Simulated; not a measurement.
Task: a rigid scan of one bond length of C₂H₆B₂, SMILES BB1CC1, with the program's Python interface. Give the script and its output. Level of theory (for the species named): r2scan0, 6-31G* basis, multiplicity 1.

```json
{"atom": "B", "x (Å)": "-1.3626", "y (Å)": "1.0701", "z (Å)": "-0.8705"}
{"atom": "B", "x (Å)": "-0.2534", "y (Å)": "0.1843", "z (Å)": "-0.1559"}
{"atom": "C", "x (Å)": "0.6481", "y (Å)": "-1.1231", "z (Å)": "-0.0639"}
{"atom": "C", "x (Å)": "0.9076", "y (Å)": "-0.0990", "z (Å)": "0.9974"}
{"atom": "H", "x (Å)": "-1.9293", "y (Å)": "0.7316", "z (Å)": "-1.8911"}
{"atom": "H", "x (Å)": "-1.7188", "y (Å)": "2.1684", "z (Å)": "-0.4107"}
{"atom": "H", "x (Å)": "0.1472", "y (Å)": "-2.0353", "z (Å)": "0.2447"}
{"atom": "H", "x (Å)": "1.5256", "y (Å)": "-1.1352", "z (Å)": "-0.8191"}
{"atom": "H", "x (Å)": "1.7436", "y (Å)": "0.5440", "z (Å)": "0.9688"}
{"atom": "H", "x (Å)": "0.3752", "y (Å)": "-0.3569", "z (Å)": "2.0034"}
```

`scan_c2h6b2.py`:
```python
"""Potential curve of C2H6B2 along one bond."""

import warnings

import dft as az
import numpy as np

warnings.simplefilter("ignore", az.DeckWarning)

geometry_ang = [
    ("B", (-1.3626, 1.0701, -0.8705)),
    ("B", (-0.2534, 0.1843, -0.1559)),
    ("C", (0.6481, -1.1231, -0.0639)),
    ("C", (0.9076, -0.099, 0.9974)),
    ("H", (-1.9293, 0.7316, -1.8911)),
    ("H", (-1.7188, 2.1684, -0.4107)),
    ("H", (0.1472, -2.0353, 0.2447)),
    ("H", (1.5256, -1.1352, -0.8191)),
    ("H", (1.7436, 0.544, 0.9688)),
    ("H", (0.3752, -0.3569, 2.0034)),
]
system = az.Crystal.molecule()
for symbol, xyz in geometry_ang:
    system = system.atom(symbol, xyz)

symbols = [site.symbol for site in system.cartesian_sites]
start = np.array([site.position_ang for site in system.cartesian_sites])
axis = (start[7] - start[2]) / np.linalg.norm(start[7] - start[2])
moving = [7]
lengths, energies = [0.98, 1.07, 1.16, 1.27, 1.45, 1.74, 2.08, 2.55], []
for length in lengths:
    xyz = start.copy()
    xyz[moving] += (length - np.linalg.norm(start[7] - start[2])) * axis
    point = az.Crystal.molecule()
    for symbol, place in zip(symbols, xyz):
        point = point.atom(symbol, place.tolist())
    calculation = (
        point.calculation()
        .basis(gaussian="6-31G*")
        .functional("r2scan0")
        .spin("collinear")
    )
    summary = calculation.run(threads=1).report
    energies.append(summary["free_energy_ev"])
    print(f"r = {length:6.3f} A  E = {energies[-1]:.5f} eV  <S^2> = {abs(summary['mean_field']['state']['spin_squared']):.3f}")

print("energy above the lowest point (eV):", [round(e - min(energies), 3) for e in energies])
```

```console
$ python scan_c2h6b2.py
r =  0.980 A  E = -3517.70414 eV  <S^2> = 0.000
r =  1.070 A  E = -3517.95090 eV  <S^2> = 0.000
r =  1.160 A  E = -3517.87758 eV  <S^2> = 0.000
r =  1.270 A  E = -3517.54332 eV  <S^2> = 0.000
r =  1.450 A  E = -3516.74501 eV  <S^2> = 0.000
r =  1.740 A  E = -3515.39047 eV  <S^2> = 0.082
r =  2.080 A  E = -3514.39900 eV  <S^2> = 0.733
r =  2.550 A  E = -3513.89599 eV  <S^2> = 1.001
energy above the lowest point (eV): [0.247, 0.0, 0.073, 0.408, 1.206, 2.56, 3.552, 4.055]
```

What to keep in mind:
- Total energies depend on the basis set; only differences at equal settings carry meaning.
- The rest of the molecule is held rigid at a force-field or estimated start geometry, and the basis set is modest; single-reference methods fail as a bond breaks.
- The expectation value of S² is noticeably off S(S+1) in at least one run, so that state is spin-contaminated.
- Timing: 2.1 min on 1 thread of Arm Neoverse V1 (shared host), peak memory 0.29 GiB.
